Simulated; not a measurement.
Predict the output of the script below (Python API).

`methods.py`
```python
"""CH3FGeOS at several levels of theory."""

from pathlib import Path
import warnings

import dft as az
import numpy as np

warnings.simplefilter("ignore", az.DeckWarning)

system = (
    az.Crystal.molecule()
    .atom("F", (-1.4705, -1.2001, -0.3844))
    .atom("C", (-0.7492, -0.1077, 0.0582))
    .atom("S", (-1.2676, 1.5989, -0.3462))
    .atom("O", (-0.2614, -0.251, 1.3341))
    .atom("Ge", (1.1404, -0.4286, 0.2115))
    .atom("H", (-1.0545, 1.4057, -1.7139))
    .atom("H", (2.0883, 0.7987, 0.4918))
    .atom("H", (1.6668, -1.8731, 0.293))
)

calculation = (
    system.calculation()
    .basis(gaussian="def2-SVP")
    .accuracy("high")
)

print("functional    E (Ha)        dipole (D)   HOMO (eV)  LUMO (eV)")
for name in ["hf", "lda", "lc_wpbe", "hse06", "pbe0"]:
    rep = calculation.functional(name).forces().orbitals().run(threads=1, backend="cpu", runs_dir="runs").report
    lines = Path(rep["orbitals_path"]).read_text().splitlines()
    field_of = lambda key: [line.split("=")[1].strip() for line in lines if line.startswith(key)]
    orbitals = [(27.211386 * float(e), s, float(n)) for e, s, n in zip(field_of("Ene="), field_of("Spin="), field_of("Occup="))]
    homo = max(e for e, _, n in orbitals if n > 0.5)
    lumo = min(e for e, _, n in orbitals if n < 0.5)
    dipole = 4.803205 * np.linalg.norm(rep["charge_distribution"]["dipole_moment_e_ang"])
    print(f"{name:10s} {rep['free_energy_ev'] / 27.211386246:14.6f} {dipole:9.3f} {homo:11.3f} {lumo:10.3f}")
```

`python methods.py` gives:
```text
functional    E (Ha)        dipole (D)   HOMO (eV)  LUMO (eV)
hf           -2686.164392     4.036      -9.424      1.756
lda          -2683.512403     2.805      -5.686     -2.199
lc_wpbe      -2689.040617     3.453      -9.294      0.838
hse06        -2688.922843     3.152      -6.357     -1.686
pbe0         -2688.938293     3.165      -6.751     -1.311
```

These settings explore the input space; basis and method may be short of convergence. The geometry is a force-field or estimated start, not a minimum of this method, and the basis set is short of its limit. A lower total doesn't mark the better method: functionals have no common bound, and MP2 and coupled cluster aren't variational. Levels such as HOMO and LUMO are orbital energies: with these approximate functionals they aren't the ionisation energy and electron affinity, and their gap isn't the fundamental gap. hse06 follows the composition of plane-wave codes, whose totals differ by tens of mHa, up to about 0.1 Ha, from the form usual in Gaussian-basis programs (wpbeh). The whole script took 54 s on 1 thread of Arm Neoverse V2 (shared host), peak memory 0.54 GiB.
